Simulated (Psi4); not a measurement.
# SnH2Cl2 (SMILES [Cl][SnH2][Cl]), step by step

Wanted: a series of 15 runs (CAM-B3LYP/def2-SVP, UCAM-B3LYP/def2-SVP) of Cl2H2Sn and its partners. 

The results are computed with Psi4 1.11.

## Step 1: Starting point

The species is SnH2Cl2 (5 atoms), meant as a singlet with charge 0. As SMILES, `[Cl][SnH2][Cl]`. The coordinates come from a PBE0-D4/def2-TZVP relaxation.

Bond lengths: Cl1–Sn2 2.316 Å, Sn2–Cl3 2.316 Å, Sn2–H4 1.695 Å, Sn2–H5 1.695 Å. Angles: Cl1–Sn2–Cl3 106.5°, Cl1–Sn2–H4 107.8°, Cl1–Sn2–H5 107.8°, Cl3–Sn2–H4 107.8°, Cl3–Sn2–H5 107.8°, H4–Sn2–H5 118.6°.

## Step 2: The energy at CAM-B3LYP/def2-SVP (density fitting, core potential) (run 1)

Contents of cl2h2sn.py:

```python
import psi4

psi4.set_memory(1600000000)
psi4.set_num_threads(1)
psi4.core.set_output_file('output.dat', False)

mol = psi4.geometry("""
Cl    -3.39262531    -0.61642866     2.27995457
Sn     0.36358331    -0.19445282     0.07294343
Cl    -0.47318742     2.44814019    -3.31439065
H      1.13799307    -3.07326160    -1.10000958
H      2.45853369     1.29691904     1.98307860
units au
symmetry c1
""")

psi4.set_options(dict(basis='def2-SVP'))

e, wfn = psi4.energy('cam-b3lyp', return_wfn=True)
print(f'total energy {e:.8f} hartree = {e * 27.211386:.5f} eV')
```

On the command line:

```sh
$ python cl2h2sn.py
```

output.dat, shortened:

```text
[...]
    !!!  WARNING: ECP capability is in beta. Please check occupations closely.  !!!
[...]
  Running in c1 symmetry.
[...]
  Nuclear repulsion =  237.041522330201360
[...]
  Multiplicity = 1
[...]
  Nalpha       = 29
  Nbeta        = 29
[...]
    Number of basis functions: 72
[...]
   @DF-RKS iter   1: -1135.63643557997511   -1.49694e+00   4.14927e-03 DIIS/ADIIS
[...]
   @DF-RKS iter   7: -1135.67971775402157   -3.10913e-08   6.08883e-07 DIIS
[...]
    Orbital Energies [Eh]
    ---------------------
    Doubly Occupied:
       1A   -101.564115     2A   -101.564060     3A     -9.518962
       4A     -9.518925     5A     -7.286980     6A     -7.286965
       7A     -7.280109     8A     -7.280096     9A     -7.279846
      10A     -7.279826    11A     -5.233109    12A     -3.578371
      13A     -3.576352    14A     -3.572239    15A     -1.162285
      16A     -1.159007    17A     -1.154363    18A     -1.151924
      19A     -1.151567    20A     -0.893873    21A     -0.874214
      22A     -0.608950    23A     -0.449883    24A     -0.438375
      25A     -0.437405    26A     -0.382355    27A     -0.381652
      28A     -0.374468    29A     -0.369194
[...]
  @DF-RKS Final Energy: -1135.67971775402157
   => Energetics <=
    Nuclear Repulsion Energy =            237.0415223302013601
    One-Electron Energy =               -2120.8718751152550794
    Two-Electron Energy =                 805.0087406140407893
    DFT Exchange-Correlation Energy =     -56.8581055830088928
    Empirical Dispersion Energy =           0.0000000000000000
    VV10 Nonlocal Energy =                  0.0000000000000000
    Total Energy =                      -1135.6797177540217945
[...]
 Multipole Moments:
 ------------------------------------------------------------------------------------
     Multipole            Electronic (a.u.)      Nuclear  (a.u.)        Total (a.u.)
 ------------------------------------------------------------------------------------
 L = 1.  Multiply by 2.5417464519 to convert [e a0] to [Debye]
 Dipole X            :         28.4375663          -27.5310149            0.9065514
 Dipole Y            :        -13.7488531           13.3106074           -0.4382458
 Dipole Z            :          7.3081882           -7.0751724            0.2330158
 Magnitude           :                                                    1.0335333
[...]
```

Standard output:

```text
total energy -1135.67971775 hartree = -30903.41917 eV
```

Run time: 5.4 s. Hardware: 1 thread of Intel Xeon Platinum 8259CL at 2.50GHz (Skylake/Cascade Lake), shared host; peak memory 0.45 GiB.

## Step 3: The distorted shape: the energy at CAM-B3LYP/def2-SVP (density fitting, core potential) (run 2)

Contents of calc.dat:

```
memory 1600 mb

molecule geom {
  0 1
  Cl    -1.733834    -0.554694     1.113401
  Sn     0.253866    -0.331394    -0.054499
  Cl    -0.188934     1.067006    -1.846999
  H      0.602200    -1.626300    -0.582100
  H      1.362466     0.457806     0.956301
  symmetry c1
}


energy("cam-b3lyp/def2-SVP")
```

On the command line:

```sh
$ psi4 calc.dat calc.out -n 1
```

calc.out, shortened:

```text
[...]
    !!!  WARNING: ECP capability is in beta. Please check occupations closely.  !!!
[...]
  Running in c1 symmetry.
[...]
  Nuclear repulsion =  238.594796377045924
[...]
  Multiplicity = 1
[...]
  Nalpha       = 29
  Nbeta        = 29
[...]
    Number of basis functions: 72
[...]
   @DF-RKS iter   1: -1135.61076121535302   -1.40700e+00   4.14111e-03 ADIIS/DIIS
[...]
   @DF-RKS iter   7: -1135.65409557321163   -2.78001e-08   5.92251e-07 DIIS
[...]
    Orbital Energies [Eh]
    ---------------------
    Doubly Occupied:
       1A   -101.561420     2A   -101.561364     3A     -9.516313
       4A     -9.516276     5A     -7.284276     6A     -7.284262
       7A     -7.277509     8A     -7.277499     9A     -7.277196
      10A     -7.277177    11A     -5.234106    12A     -3.578935
      13A     -3.577754    14A     -3.574021    15A     -1.166776
      16A     -1.163096    17A     -1.157404    18A     -1.154062
      19A     -1.153120    20A     -0.892636    21A     -0.872101
      22A     -0.626097    23A     -0.461019    24A     -0.438436
      25A     -0.435980    26A     -0.381164    27A     -0.379726
      28A     -0.372392    29A     -0.368792
[...]
  @DF-RKS Final Energy: -1135.65409557321163
   => Energetics <=
    Nuclear Repulsion Energy =            238.5947963770459239
    One-Electron Energy =               -2123.8769285616954221
    Two-Electron Energy =                 806.5280369587499081
    DFT Exchange-Correlation Energy =     -56.9000003473119023
    Empirical Dispersion Energy =           0.0000000000000000
    VV10 Nonlocal Energy =                  0.0000000000000000
    Total Energy =                      -1135.6540955732116345
[...]
 Multipole Moments:
 ------------------------------------------------------------------------------------
     Multipole            Electronic (a.u.)      Nuclear  (a.u.)        Total (a.u.)
 ------------------------------------------------------------------------------------
 L = 1.  Multiply by 2.5417464519 to convert [e a0] to [Debye]
 Dipole X            :         28.5608293          -27.6117795            0.9490498
 Dipole Y            :        -14.1696783           13.6108419           -0.5588364
 Dipole Z            :          7.1419221           -6.9528430            0.1890791
 Magnitude           :                                                    1.1174724
[...]
```

It took 6 s on 1 thread of Intel Xeon Platinum 8259CL at 2.50GHz (Skylake/Cascade Lake), shared host; peak memory 0.45 GiB.

Runs 3 to 4 aren't shown in full; the table further down has their settings and results.

## Step 4: The distorted shape: the energy at UCAM-B3LYP/def2-SVP (density fitting, core potential) (run 5)

Contents of input.dat:

```
memory 1.6 GB

molecule molecule1 {
  0 1
  Cl    -1.918251     0.130860     1.392726
  Sn     0.069449     0.354160     0.224826
  Cl    -0.373351     1.752560    -1.567674
  H      0.602200    -1.626300    -0.582100
  H      1.178049     1.143360     1.235626
  units angstrom
  symmetry c1
}

set globals {
  basis     def2-SVP
  reference uks
  guess_mix true
}

set reference uhf
set stability_analysis follow
set max_attempts 5
energy('scf')
set reference uks
set stability_analysis none
set guess read
set guess_mix false

e_tot, wfn = energy('cam-b3lyp', return_wfn=True)
```

On the command line:

```sh
$ psi4 -n 1 input.dat output.dat
```

output.dat, shortened:

```text
[...]
    !!!  WARNING: ECP capability is in beta. Please check occupations closely.  !!!
[...]
  Running in c1 symmetry.
[...]
  Nuclear repulsion =  234.842053712017616
[...]
  Multiplicity = 1
[...]
  Nalpha       = 29
  Nbeta        = 29
[...]
    Number of basis functions: 72
[...]
   @DF-UHF iter   1: -1133.22113986296972   -1.84284e+00   3.19524e-03 ADIIS/DIIS
[...]
   @DF-UKS iter   6: -1135.64197890654555   -8.36626e-08   6.87239e-07 DIIS
[...]
   @S^2 Observed:                3.325305542E-08
[...]
    Orbital Energies [Eh]
    ---------------------
    Alpha Occupied:
       1A   -101.571193     2A   -101.571143     3A     -9.525955
       4A     -9.525922     5A     -7.294071     6A     -7.294062
       7A     -7.287004     8A     -7.287002     9A     -7.286835
      10A     -7.286820    11A     -5.241584    12A     -3.586235
      13A     -3.584605    14A     -3.580983    15A     -1.169748
      16A     -1.165854    17A     -1.160746    18A     -1.159373
      19A     -1.158676    20A     -0.899429    21A     -0.880319
      22A     -0.598168    23A     -0.447971    24A     -0.442608
      25A     -0.420507    26A     -0.387002    27A     -0.385845
      28A     -0.380141    29A     -0.357027
    Alpha Virtual:
[...]
  @DF-UKS Final Energy: -1135.64197890654555
   => Energetics <=
    Nuclear Repulsion Energy =            234.8420537120176164
    One-Electron Energy =               -2116.1804547053625356
    Two-Electron Energy =                 802.4957326813449754
    DFT Exchange-Correlation Energy =     -56.7993105945454460
    Empirical Dispersion Energy =           0.0000000000000000
    VV10 Nonlocal Energy =                  0.0000000000000000
    Total Energy =                      -1135.6419789065455461
[...]
 Multipole Moments:
 ------------------------------------------------------------------------------------
     Multipole            Electronic (a.u.)      Nuclear  (a.u.)        Total (a.u.)
 ------------------------------------------------------------------------------------
 L = 1.  Multiply by 2.5417464519 to convert [e a0] to [Debye]
 Dipole X            :         28.1627597          -27.3694608            0.7932989
 Dipole Y            :        -12.8545951           12.7100436           -0.1445515
 Dipole Z            :          7.6546437           -7.3198680            0.3347757
 Magnitude           :                                                    0.8730939
[...]
```

It took 9 s on 1 thread of Intel Xeon Platinum 8259CL at 2.50GHz (Skylake/Cascade Lake), shared host; peak memory 0.45 GiB.

Runs 6 to 14 aren't shown in full; the table further down has their settings and results.

(Continued in part 2 of 2.)
